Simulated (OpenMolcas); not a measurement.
# Mn³⁺ among point charges: CASSCF and CASPT2 levels and susceptibility

Aim: the splitting of the states of Mn³⁺ in the field of 2 point charges, its lowest levels with spin-orbit coupling and its magnetic susceptibility.

The numbers are computed with OpenMolcas 26.06 (state-averaged CASSCF and CASPT2, spin-orbit coupling by RASSI with atomic mean-field integrals), except any that are marked as measured or tabulated.

### Step 1. The system

- Species: Mn³⁺ (manganese, Z = 25, 22 electrons)
- Basis: ANO-RCC-VDZP [5s4p2d1f], 34 functions
- Scalar Hamiltonian: DKH2, point nucleus
- Inactive shells: 1s 2s 2p 3s 3p
- Active space: 4 electrons in 5 orbitals (3d)
- Some configurations of this space: 3d⁴
- Orbitals: optimised for each spin and parity, averaged over all roots

The outer shells:

3d4
```
3d [↑ ][↑ ][↑ ][↑ ][  ]
```

The ion sits among 2 point charges of -1 e arranged as a linear pair (D∞h), 1.82 Å from the ion.

Each step is its own input file, run in one work folder so that later steps find the files of earlier ones. Labels, J, g values, rates, χT and fits are worked out afterwards by a script from the matrices that RASSI stores. The input lists half of the charges; inversion (Group=XYZ) makes the rest.

### Step 2. GATEWAY and SEWARD: basis and integrals

a.inp reads:

```
&GATEWAY
Coord
1

Mn 0.0 0.0 0.0
Basis=ANO-RCC-VDZP
Group=XYZ
NoMove
AngMom=0.0 0.0 0.0
AMFI
XField
1 Angstrom 0
0.000000 0.000000 1.820000 -1.000000
&SEWARD
```

The run is started by

```sh
> OMP_NUM_THREADS=1 MOLCAS_MEM=1689 MOLCAS_PROJECT=a pymolcas a.inp > a.log
```

Output:

```text
Basis set label: MN.ANO-RCC...5S4P2D1F.

      Electronic valence basis set:
      ------------------
      Associated Effective Charge  25.000000 au
      Associated Actual Charge     25.000000 au
      Nuclear Model: Point charge

      Shell  nPrim  nBasis  Cartesian Spherical Contaminant
         s      21       5        X
         p      15       4        X
         d      10       2                 X
         f       6       1                 X
                  Relativistic Douglas-Kroll-Hess integrals:
                    - DKH order of Hamiltonian: 2
                    - DKH order of Properties : 0
                  Atomic mean-field integrals
```

### Step 3. Reference wave functions, quintets of even parity, 5 roots

a.inp reads:

```
&RASSCF
FileOrb=start.orb
Symmetry=1
Spin=5
nActEl=4 0 0
Inactive=3 6
Ras2=5 0
CIRoot=5 5 1
SDav=5
CIMx=300
Iter=120 100
PrWF=0.3
OrbListing=Nothing
MaxOrb=0
>>> COPY $Project.JobIph JOB001
```

The run is started by

```sh
> OMP_NUM_THREADS=1 MOLCAS_MEM=1689 MOLCAS_PROJECT=a pymolcas a.inp > a.log
```

start.orb holds the contracted functions of the basis, ordered by shell, or the orbitals of the step before.

Output, shortened:

```text
[...]
      Number of active orbitals                  5
[...]
      Spin quantum number                      2.0
[...]
      Active orbitals                            5   0
[...]
      Number of CSFs                             5
      Number of root(s) required                 5
[...]
      Convergence after  9 iterations
[...]
      Natural orbitals and occupation numbers for root  1
      sym 1:   1.000000   1.000000   0.000000   1.000000   1.000000
      Natural orbitals and occupation numbers for root  2
      sym 1:   1.000000   1.000000   1.000000  -0.000000   1.000000
      Natural orbitals and occupation numbers for root  3
      sym 1:   1.000000  -0.000000   1.000000   1.000000   1.000000
::    RASSCF root number  1 Total energy:  -1157.17127147
::    RASSCF root number  2 Total energy:  -1157.15765873
::    RASSCF root number  3 Total energy:  -1157.15765873
::    RASSCF root number  4 Total energy:  -1157.13493636
::    RASSCF root number  5 Total energy:  -1157.13493636
```

### Step 4. Reference wave functions, triplets of even parity, 45 roots

a.inp reads:

```
&RASSCF
FileOrb=start.orb
Symmetry=1
Spin=3
nActEl=4 0 0
Inactive=3 6
Ras2=5 0
CIRoot=45 45 1
SDav=45
CIMx=300
Iter=120 100
PrWF=0.3
OrbListing=Nothing
MaxOrb=0
>>> COPY $Project.JobIph JOB002
```

The run is started by

```sh
> OMP_NUM_THREADS=1 MOLCAS_MEM=1689 MOLCAS_PROJECT=a pymolcas a.inp > a.log
```

Output, shortened:

```text
[...]
      Number of active orbitals                  5
[...]
      Spin quantum number                      1.0
[...]
      Active orbitals                            5   0
[...]
      Number of CSFs                            45
      Number of root(s) required                45
[...]
      Convergence after  7 iterations
[...]
      Natural orbitals and occupation numbers for root  1
      sym 1:   0.079825   1.000000   0.960088   1.000000   0.960088
      Natural orbitals and occupation numbers for root  2
      sym 1:   0.079825   1.000000   0.960088   1.000000   0.960088
      Natural orbitals and occupation numbers for root  3
      sym 1:   1.011316   0.865514   0.246341   0.865514   1.011316
::    RASSCF root number  1 Total energy:  -1157.05879368
::    RASSCF root number  2 Total energy:  -1157.05879368
::    RASSCF root number  3 Total energy:  -1157.05589713
[...]
::    RASSCF root number 27 Total energy:  -1157.00703537
::    RASSCF root number 28 Total energy:  -1157.00703537
::    RASSCF root number 29 Total energy:  -1157.00493934
::    RASSCF root number 30 Total energy:  -1157.00493934
```

### Step 5. CASSCF: singlets of even parity, 50 roots

a.inp reads:

```
&RASSCF
FileOrb=start.orb
Symmetry=1
Spin=1
nActEl=4 0 0
Inactive=3 6
Ras2=5 0
CIRoot=50 50 1
SDav=50
CIMx=300
Iter=120 100
PrWF=0.3
OrbListing=Nothing
MaxOrb=0
>>> COPY $Project.JobIph JOB003
```

The run is started by

```sh
> OMP_NUM_THREADS=1 MOLCAS_MEM=1689 MOLCAS_PROJECT=a pymolcas a.inp > a.log
```

Output, shortened:

```text
[...]
      Number of active orbitals                  5
[...]
      Spin quantum number                      0.0
[...]
      Active orbitals                            5   0
[...]
      Number of CSFs                            50
      Number of root(s) required                50
[...]
      Convergence after  7 iterations
[...]
      Natural orbitals and occupation numbers for root  1
      sym 1:   0.000000   1.000000   1.000000   1.000000   1.000000
      Natural orbitals and occupation numbers for root  2
      sym 1:   0.000000   1.000000   1.000000   1.000000   1.000000
      Natural orbitals and occupation numbers for root  3
      sym 1:   0.197443   0.960341   0.940937   0.940937   0.960341
::    RASSCF root number  1 Total energy:  -1157.01238565
::    RASSCF root number  2 Total energy:  -1157.01238565
::    RASSCF root number  3 Total energy:  -1156.99933874
[...]
::    RASSCF root number 27 Total energy:  -1156.93830509
::    RASSCF root number 28 Total energy:  -1156.93587167
::    RASSCF root number 29 Total energy:  -1156.93587167
::    RASSCF root number 30 Total energy:  -1156.92731860
```

### Step 6. State interaction with spin-orbit coupling

a.inp reads:

```
&RASSI
NrOfJobIphs=3 5 45 50
1 2 3 4 5
1 2 3 4 5 6 7 8 9 10 11 12 13 14 15 16 17 18 19 20 21 22 23 24 25 26 27
28 29 30 31 32 33 34 35 36 37 38 39 40 41 42 43 44 45
1 2 3 4 5 6 7 8 9 10 11 12 13 14 15 16 17 18 19 20 21 22 23 24 25 26 27
28 29 30 31 32 33 34 35 36 37 38 39 40 41 42 43 44 45 46 47 48 49 50
IphNames
JOB001
JOB002
JOB003
EJob
SpinOrbit
DIPRint=1.0
SOCoupling=1000.0
Subsets=2
Property=9
'ANGMOM' 1 'ANGMOM' 2 'ANGMOM' 3 'MLTPL  1' 1 'MLTPL  1' 2 'MLTPL  1' 3
'AMFI' 1 'AMFI' 2 'AMFI' 3
SOProperty=3
'ANGMOM' 1 'ANGMOM' 2 'ANGMOM' 3
```

Output, shortened:

```text
SPIN-FREE ENERGIES:
  (Shifted by EMIN (a.u.) =      -1157.1712714713)
 SF State       Relative EMIN(au)   Rel lowest level(eV)    D:o, cm**(-1)      L_eff
     1             0.0000000000        0.0000000000              0.0000         2.0
     2             0.0136127408        0.3704215478           2987.6513         2.0
     3             0.0136127408        0.3704215478           2987.6513         2.0
     4             0.0363351119        0.9887287635           7974.6353         2.0
     5             0.0363351119        0.9887287635           7974.6353         2.0
     6             0.1124777934        3.0606766813          24686.0223         4.9
     7             0.1124777934        3.0606766813          24686.0223         4.9
     8             0.1153743401        3.1394957302          25321.7408         4.8
     9             0.1153743401        3.1394957302          25321.7408         4.8
    10             0.1186571792        3.2288263346          26042.2407         5.0
[...]
Eigenvalues of complex Hamiltonian:
   -----------------------------------
  (Shifted by EMIN (a.u.) =      -1157.1712714713)
 SO State       Relative EMIN(au)   Rel lowest level(eV)    D:o, cm**(-1)     J-value
     1            -0.0003660600        0.0000000000              0.0000         2.6
     2            -0.0003118767        0.0014744011             11.8918         2.5
     3            -0.0003118767        0.0014744011             11.8918         2.5
     4            -0.0001477249        0.0059411991             47.9190         2.2
     5            -0.0001477249        0.0059411991             47.9190         2.2
     6             0.0127390994        0.3566095529           2876.2500         2.3
     7             0.0127390994        0.3566095529           2876.2500         2.3
     8             0.0130678606        0.3655556009           2948.4048         2.6
     9             0.0132950243        0.3717370422           2998.2614         3.0
    10             0.0136091697        0.3802853731           3067.2084         3.0
    11             0.0136091697        0.3802853731           3067.2084         3.0
[...]
```

These steps took 19 s in all on 1 thread, shared host.

Spin-free states, with their symmetry labels:

| state | degeneracy | E (cm-1) | free-ion L (%) |
| --- | --- | --- | --- |
| 5Sigma | 1 | 0 | D (100) |
| 5Pi | 2 | 2988 | D (100) |
| 5Delta | 2 | 7975 | D (100) |
| 3Gamma | 2 | 24686 | H (85) |
| 3Phi | 2 | 25322 | H (82) |
| 3H | 2 | 26042 | H (100) |
| 3Delta | 2 | 26798 | H (83) |
| 3Sigma | 1 | 27749 | F (46) |
| 3Pi | 2 | 28227 | H (85) |
| 3Pi | 2 | 28678 | F (43) |
| 3Delta | 2 | 28894 | F (73) |
| 3Sigma | 1 | 29276 | H (87) |
| 3Pi | 2 | 30580 | P (55) |
| 3Phi | 2 | 30917 | F (82) |
| 3Sigma | 1 | 31268 | G (89) |
| 3Pi | 2 | 33070 | G (62) |
| 3Sigma | 1 | 33200 | P (53) |
| 1I | 2 | 34871 | I (100) |
| 3Delta | 2 | 35412 | G (67) |
| 3Gamma | 2 | 36046 | G (85) |
| 3Phi | 2 | 36506 | G (64) |
| 1Sigma | 1 | 37735 | G (56) |
| 1H | 2 | 37915 | I (100) |
| 1Pi | 2 | 38025 | G (56) |

With spin-orbit coupling:

```tsv
E (cm-1)	Degeneracy	2S+1	g
0.0	1	5	
11.9	2	5	0.00 0.00 4.00
47.9	2	5	0.00 0.00 8.00
2876	2	5	0.00 0.00 5.95
2948	1	5	
2998	1	5	
3067	2	5	0.00 0.00 2.06
3153	2	5	0.00 0.00 6.01
3238	2	5	0.00 0.00 10.01
7659	2	5	0.00 0.00 4.00
7859	2	5	
8051	2	5	0.00 0.00 4.00
8235	2	5	0.00 0.00 8.01
8411	2	5	0.00 0.00 12.01
24623	2	3	0.00 0.00 8.10
24626	2	3	0.00 0.00 4.19
24741	2	3	0.00 0.00 11.94
25381	2	3	0.00 0.00 2.05
25398	2	3	0.00 0.00 9.79
25402	2	3	0.00 0.00 5.87
25955	2	3	0.00 0.00 6.12
26150	2	3	0.00 0.00 10.06
26288	2	3	0.00 0.00 14.00
26795	2	3	0.00 0.00 7.96
```

The table of states holds 24 of 58 computed; the rest, higher up, is left out. Principal g values are given for doublets only; a zero marks a field direction without first-order Zeeman splitting.

Powder χT (cm³ K/mol): 0.57 at 2 K, 1.34 at 5 K, 1.94 at 10 K, 2.27 at 20 K, 2.51 at 50 K, 2.60 at 100 K, 2.64 at 150 K, 2.67 at 200 K, 2.69 at 250 K, 2.71 at 300 K.

Orbitals of the lowest block (energies include the constant potential of the surroundings):

```csv
shell,space,energy (hartree),mean occupation,⟨r²⟩ (bohr²)
1s,inactive,-243.2549,2.000,0.00495
2s,inactive,-30.3263,2.000,0.0910
2p,inactive,-25.6829,6.000,0.0745
3s,inactive,-4.6394,2.000,0.828
3p,inactive,-3.2377,6.000,0.938
3d,RAS2,,4.000,1.33
```

### Step 7. CASPT2: IPEA 0.25, imaginary shift 0.1 (closed shells correlated: 3s 3p)

a.inp reads:

```
>>> COPY JOB001 $Project.JobIph
&CASPT2
Multistate=5 1 2 3 4 5
NoMult
Frozen=2 3
IPEA=0.25
Imaginary=0.1
MaxIter=60
WThr=0.0 0.3 0.05
PrWF=0.5
NoMix
>>> COPY JOB002 $Project.JobIph
&CASPT2
Multistate=45 1 2 3 4 5 6 7 8 9 10 11 12 13 14 15 16 17 18 19 20 21 22
23 24 25 26 27 28 29 30 31 32 33 34 35 36 37 38 39 40 41 42 43 44 45
NoMult
Frozen=2 3
IPEA=0.25
Imaginary=0.1
MaxIter=60
WThr=0.0 0.3 0.05
PrWF=0.5
NoMix
>>> COPY JOB003 $Project.JobIph
&CASPT2
Multistate=50 1 2 3 4 5 6 7 8 9 10 11 12 13 14 15 16 17 18 19 20 21 22
23 24 25 26 27 28 29 30 31 32 33 34 35 36 37 38 39 40 41 42 43 44 45 46
47 48 49 50
NoMult
Frozen=2 3
IPEA=0.25
Imaginary=0.1
MaxIter=60
WThr=0.0 0.3 0.05
PrWF=0.5
NoMix
```

Output, shortened:

```text
[...]
      Active orbitals                            5   0
[...]
      E2 (Variational):          -0.2596555156
      Total energy:           -1157.4309269869
[...]
::    CASPT2 Root  1     Total energy:  -1157.43092699
::    CASPT2 Root  2     Total energy:  -1157.41701420
[...]
::    CASPT2 Root 27     Total energy:  -1157.21927789
::    CASPT2 Root 28     Total energy:  -1157.22005895
::    CASPT2 Root 29     Total energy:  -1157.22008510
::    CASPT2 Root 30     Total energy:  -1157.20873456
```

This run: 5.1 s of run time, 1 thread, shared host.

SS-CASPT2: lowest energy less the reference's lowest, -0.2597 hartree; reference weights 0.947 to 0.962.

Spin-free states, with their symmetry labels:

| state | degeneracy | E (cm-1) | free-ion L (%) |
| --- | --- | --- | --- |
| 5Sigma | 1 | 0 | D (100) |
| 5Pi | 2 | 3054 | D (100) |
| 5Delta | 2 | 8209 | D (100) |
| 3Gamma | 2 | 23540 | H (85) |
| 3Phi | 2 | 24006 | H (82) |
| 3Sigma | 1 | 24471 | F (46) |
| 3H | 2 | 24797 | H (100) |
| 3Pi | 2 | 25309 | F (43) |
| 3Delta | 2 | 25372 | H (83) |
| 3Delta | 2 | 25538 | F (73) |
| 3Pi | 2 | 27113 | H (85) |
| 3Pi | 2 | 27142 | P (55) |
| 3Phi | 2 | 27572 | F (82) |
| 3Sigma | 1 | 27872 | H (87) |
| 3Sigma | 1 | 28455 | G (89) |
| 3Sigma | 1 | 30160 | P (53) |
| 3Pi | 2 | 30677 | G (62) |
| 3Delta | 2 | 33282 | G (67) |
| 1I | 2 | 33479 | I (100) |
| 3Gamma | 2 | 33661 | G (85) |
| 3Phi | 2 | 34279 | G (64) |
| 1Sigma | 1 | 34623 | G (56) |
| 1Pi | 2 | 34851 | G (56) |
| 1Delta | 2 | 35257 | G (61) |

With spin-orbit coupling:

```csv
E (cm-1),Degeneracy,2S+1,g
0,1,5,
12,2,5,0.00 0.00 4.00
48,2,5,0.00 0.00 8.00
2940,2,5,0.00 0.00 5.95
3010,1,5,
3060,1,5,
3130,2,5,0.00 0.00 2.06
3220,2,5,0.00 0.00 6.01
3300,2,5,0.00 0.00 10.00
7890,2,5,0.00 0.00 4.00
8090,2,5,
8280,2,5,0.00 0.00 4.00
8470,2,5,0.00 0.00 8.01
8640,2,5,0.00 0.00 12.01
23440,2,3,0.00 0.00 4.34
23450,2,3,0.00 0.00 8.19
23590,2,3,0.00 0.00 11.93
24030,2,3,0.00 0.00 2.12
24070,2,3,0.00 0.00 5.81
24100,2,3,0.00 0.00 9.70
24160,1,3,
24370,2,3,0.00 0.00 3.68
24710,2,3,0.00 0.00 6.14
24910,2,3,0.00 0.00 10.07
```

Powder χT (cm³ K/mol): 0.57 at 2 K, 1.34 at 5 K, 1.94 at 10 K, 2.28 at 20 K, 2.52 at 50 K, 2.61 at 100 K, 2.65 at 150 K, 2.67 at 200 K, 2.70 at 250 K, 2.72 at 300 K.

### Step 8. The methods side by side

A. CASSCF
B. SS-CASPT2, IPEA 0.25, imaginary shift 0.1 (closed shells correlated: 3s 3p)

| method | ground state | first state of that spin (cm-1) | first gap with spin-orbit (cm-1) | χT at 300 K |
| --- | --- | --- | --- | --- |
| A | 5Sigma | 5Pi 2988 | 11.9 | 2.71 |
| B | 5Sigma | 5Pi 3054 | 11.9 | 2.72 |

### Step 9. What came out

| quantity | value |
| --- | --- |
| method | SS-CASPT2, IPEA 0.25, imaginary shift 0.1 (closed shells correlated: 3s 3p) |
| spin-free ground state | 5Sigma, 1-fold in its orbital part |
| first state of the same spin within the active space | 5Pi at 3050 cm⁻¹ |
| lowest level | 1-fold |
| next level | 11.9 cm⁻¹ |
| χT at 300 K | 2.72 cm³ K/mol |
| effective moment at 300 K | 4.66 μB |

Cost by method:

```csv
method,time of its own steps,time with the reference
A. CASSCF,19 s,19 s
"B. SS-CASPT2, IPEA 0.25, imaginary shift 0.1, +3s 3p",5.1 s,24 s
```

Times are of one thread on a shared host.

The spin-free ground state (5Sigma) comes to 100 % from free-ion D terms and keeps the highest spin of the shell. χT at 300 K is 2.72, against 3.01 cm³ K/mol for the spin alone, so spin-orbit coupling lowers it. An active space of the d shell alone favours high spin; real ions in strong fields can be low spin. CASPT2 does not keep the components of a term degenerate, and the means are used. The field of point charges can differ much from that of real complexes. With metal d orbitals alone active, the gaps between spin states are rough; where two lie within a few thousand cm-1, their order is open. Point charges carry no covalency, so the field is a model and not that of real ligands.
